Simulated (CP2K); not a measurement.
# CH3BF2 (SMILES FBCF): a chain of runs

Aim: a structure relaxation (GFN1-xTB), then the harmonic vibrations of CH3BF2. 

Program for the calculation: CP2K 2026.2.

1 further run of the same task is left out (set aside as unsound or not needed).

## (1) The structure to begin with

The species is CH3BF2 (7 atoms), meant as a singlet with charge 0. SMILES: `FBCF`. The shape is that of a GFN2-xTB optimisation. This is one conformer, not always the lowest. The run starts from this shape.

Bond lengths: F1–B2 1.304 Å, B2–C3 1.587 Å, C3–F4 1.381 Å, B2–H5 1.172 Å, C3–H6 1.098 Å, C3–H7 1.097 Å. Angles: F1–B2–C3 121.0°, B2–C3–F4 115.0°, F1–B2–H5 117.7°, C3–B2–H5 121.3°, B2–C3–H6 111.2°, B2–C3–H7 111.3°, F4–C3–H6 106.1°, F4–C3–H7 106.0°, H6–C3–H7 106.8°.

## (2) A structure relaxation at GFN1-xTB (run 1)

The input, molecule.inp:

```
&GLOBAL
  PROJECT_NAME molecule
  RUN_TYPE GEO_OPT
  PRINT_LEVEL LOW
&END GLOBAL

&FORCE_EVAL
  METHOD QUICKSTEP
  &DFT
    CHARGE 0
    MULTIPLICITY 1
    &QS
      METHOD XTB
      EPS_DEFAULT 1.0E-10
      &XTB
        GFN_TYPE 1
        CHECK_ATOMIC_CHARGES F
      &END XTB
    &END QS
    &POISSON
      PERIODIC NONE
      POISSON_SOLVER ANALYTIC
    &END POISSON
    &SCF
      SCF_GUESS ATOMIC
      EPS_SCF 1.0E-07
      MAX_SCF 100
      &DIAGONALIZATION
        ALGORITHM STANDARD
      &END DIAGONALIZATION
      &MIXING
        METHOD BROYDEN_MIXING
        ALPHA 0.3
        NBUFFER 8
      &END MIXING
    &END SCF
    # extra output
    &PRINT
      &MOMENTS
        PERIODIC F
        REFERENCE COM
        MAX_MOMENT 1
      &END MOMENTS
      &MULLIKEN OFF
      &END MULLIKEN
      &HIRSHFELD OFF
      &END HIRSHFELD
    &END PRINT
  &END DFT
  &SUBSYS
    # vacuum box
    &CELL
      ABC [angstrom] 13.2 13.4 12
      PERIODIC NONE
    &END CELL
    &COORD
      F     -1.775990     0.011180    -0.727370
      B     -0.647740     0.550620    -0.356520
      C      0.515090    -0.332430     0.264610
      F      0.230170    -1.679620     0.371970
      H     -0.525700     1.708330    -0.494130
      H      0.773530     0.005210     1.276780
      H      1.430630    -0.263290    -0.335340
    &END COORD
    &TOPOLOGY
      &CENTER_COORDINATES
      &END CENTER_COORDINATES
    &END TOPOLOGY
  &END SUBSYS
&END FORCE_EVAL

# ionic moves
&MOTION
  &GEO_OPT
    OPTIMIZER BFGS
    MAX_ITER 100
    MAX_FORCE 1.0E-04
    RMS_FORCE 6.7E-05
  &END GEO_OPT
  # extra output
  &PRINT
    &TRAJECTORY
      &EACH
        GEO_OPT 1
      &END EACH
    &END TRAJECTORY
    &FORCES ON
      &EACH
        GEO_OPT 1
      &END EACH
    &END FORCES
    &RESTART OFF
    &END RESTART
    &RESTART_HISTORY OFF
    &END RESTART_HISTORY
  &END PRINT
&END MOTION
```

Launch:

```console
$ OMP_NUM_THREADS=1 cp2k.psmp -i molecule.inp > molecule.out 2>&1
```

Log:

```text
CP2K| version string:                                       CP2K version 2026.2
[...]
 GLOBAL| Method name                                                        CP2K
[...]
 GLOBAL| Run type                                                        GEO_OPT
[...]
                             - Atoms:                                          7
[...]
                             - Spherical basis functions:                     22
[...]
 Number of electrons:                                                         24
[...]
     1 NoMix/Diag. 0.30E+00    0.0     0.55089238       -15.3582737800 -1.54E+01
[...]
  *** SCF run converged in    38 steps ***
[...]
 ENERGY| Total FORCE_EVAL ( QS ) energy [hartree]            -15.440171331670943
[...]
 OPT| Step number                                                              0
[...]
 OPT| Total energy [hartree]                                      -15.4401713317
[...]
 OPT| Step number                                                              6
[...]
 OPT| Total energy [hartree]                                      -15.4408729285
[...]
 OPT| Step number                                                              7
[...]
 OPT| Total energy [hartree]                                      -15.4408730323
[...]
 ***                    GEOMETRY OPTIMIZATION COMPLETED                      ***
[...]
    17 Broy./Diag. 0.30E+00    0.0     0.00000002       -15.4408730385  2.48E-07
  *** SCF run converged in    17 steps ***
[...]
 TB_DIPOLE| Moment [Debye]          1.63856208       2.45035191       0.26420928
 TB_DIPOLE| Derivative [a.u.]       0.00000000       0.00000000       0.00000000
 ENERGY| Total FORCE_EVAL ( QS ) energy [hartree]            -15.440873038496395
[...]
```

Wall time 1.1 s (1 thread of Intel Xeon 6975P-C (Granite Rapids), shared host); peak memory 0.19 GiB.

Step by step:

```
step  energy from the first frame kept (eV)  largest force (eV/Å)
   1                                 0.0000                0.4945
   2                                -0.0046                0.0488
   3                                -0.0047                0.0310
   4                                -0.0048                0.0196
   5                                -0.0049                0.0204
   6                                -0.0049                0.0085
   7                                -0.0049                0.0021
   8                                -0.0049                0.0021
```

After the run. Bond lengths: F1–B2 1.325 Å, B2–C3 1.568 Å, C3–F4 1.372 Å, B2–H5 1.186 Å, C3–H6 1.099 Å, C3–H7 1.099 Å. Angles: F1–B2–C3 120.2°, B2–C3–F4 114.0°, F1–B2–H5 116.7°, C3–B2–H5 123.1°, B2–C3–H6 110.6°, B2–C3–H7 110.6°, F4–C3–H6 107.1°, F4–C3–H7 107.1°, H6–C3–H7 107.0°.

## (3) Vibrational wavenumbers at GFN1-xTB (run 2)

The input, job.inp:

```
&GLOBAL
    PROJECT job
    RUN_TYPE VIBRATIONAL_ANALYSIS
    PRINT_LEVEL LOW
&END GLOBAL
&FORCE_EVAL
    METHOD QS
    &DFT
        # Quickstep
        &QS
            METHOD XTB
            EPS_DEFAULT 1.0E-10
            &XTB
                GFN_TYPE 1
                CHECK_ATOMIC_CHARGES F
            &END XTB
        &END QS
        &POISSON
            PERIODIC NONE
            POISSON_SOLVER ANALYTIC
        &END POISSON
        &SCF
            SCF_GUESS ATOMIC
            EPS_SCF 1.0E-08
            MAX_SCF 100
            &DIAGONALIZATION
                ALGORITHM STANDARD
            &END DIAGONALIZATION
            &MIXING
                METHOD BROYDEN_MIXING
                ALPHA 0.3
                NBUFFER 8
            &END MIXING
        &END SCF
        &PRINT
            &MOMENTS
                PERIODIC F
                REFERENCE COM
                MAX_MOMENT 1
            &END MOMENTS
            &MULLIKEN OFF
            &END MULLIKEN
            &HIRSHFELD OFF
            &END HIRSHFELD
        &END PRINT
    &END DFT
    # structure
    &SUBSYS
        # box in angstrom
        &CELL
            ABC 13.2 13.4 12
            PERIODIC NONE
        &END CELL
        &COORD
            F      5.004600     6.674470     5.004476
            B      6.146313     7.231619     5.379778
            C      7.289494     6.350506     5.991572
            F      6.977572     5.017918     6.084967
            H      6.243598     8.403681     5.226834
            H      7.544209     6.694426     7.003334
            H      8.202968     6.426895     5.386105
        &END COORD
        &TOPOLOGY
            &CENTER_COORDINATES
            &END CENTER_COORDINATES
        &END TOPOLOGY
    &END SUBSYS
&END FORCE_EVAL
&VIBRATIONAL_ANALYSIS
    DX 0.02
    INTENSITIES T
    NPROC_REP 1
    # extra output
    &PRINT
        &PROGRAM_RUN_INFO ON
        &END PROGRAM_RUN_INFO
    &END PRINT
&END VIBRATIONAL_ANALYSIS
```

Launch:

```console
$ OMP_NUM_THREADS=1 cp2k.psmp -i job.inp > job.out 2>&1
```

Log:

```text
CP2K| version string:                                       CP2K version 2026.2
[...]
 GLOBAL| Method name                                                        CP2K
[...]
 GLOBAL| Run type                                           VIBRATIONAL_ANALYSIS
[...]
                             - Atoms:                                          7
[...]
                             - Spherical basis functions:                     22
[...]
  Dipole moment [Debye]
    X=    0.00212613 Y=    0.00109952 Z=    0.00088420     Total=     0.00255170
 VIB|
[...]
 VIB|Frequency (cm^-1)  1.1894421069E+02    1.7441085278E+02    5.4986885444E+02
 VIB|IR int (KM/Mole)   4.0428726250E-01    2.0622465839E+00    7.5156232633E+00
[...]
 VIB|Frequency (cm^-1)  1.2847084645E+03    1.3251673400E+03    1.4155685233E+03
 VIB|IR int (KM/Mole)   1.0756198146E+02    1.4294706297E+02    1.9656111683E+00
[...]
 VIB|Frequency (cm^-1)  2.5619934822E+03    2.9664511338E+03    2.9792519829E+03
 VIB|IR int (KM/Mole)   1.0920185355E+02    8.5264516937E+00    4.0313136248E+00
[...]
```

Run time: 2.3 s. Hardware: 1 thread of Intel Xeon 6975P-C (Granite Rapids), shared host; peak memory 0.21 GiB.

## (4) Results

```
                                                  quantity         value
                  run 1, GFN1-xTB: total energy at the end  -15.44087 Eh
run 1, GFN1-xTB: dipole moment (from atomic charges alone)        2.96 D
                        run 1, GFN1-xTB: dispersion energy  -3.19 kJ/mol
               run 2, GFN1-xTB: lowest harmonic wavenumber      119 cm⁻¹
              run 2, GFN1-xTB: highest harmonic wavenumber     2979 cm⁻¹
                        run 2, GFN1-xTB: zero-point energy  113.6 kJ/mol
```

The dipole (run 1, GFN1-xTB) comes from point charges on the atoms alone, without atomic dipoles, so it is partial. The optimisation (run 1, GFN1-xTB) took 7 steps and changed the energy by -0.019 eV. All 15 modes (run 2, GFN1-xTB) are real, so the shape is a minimum at this level.
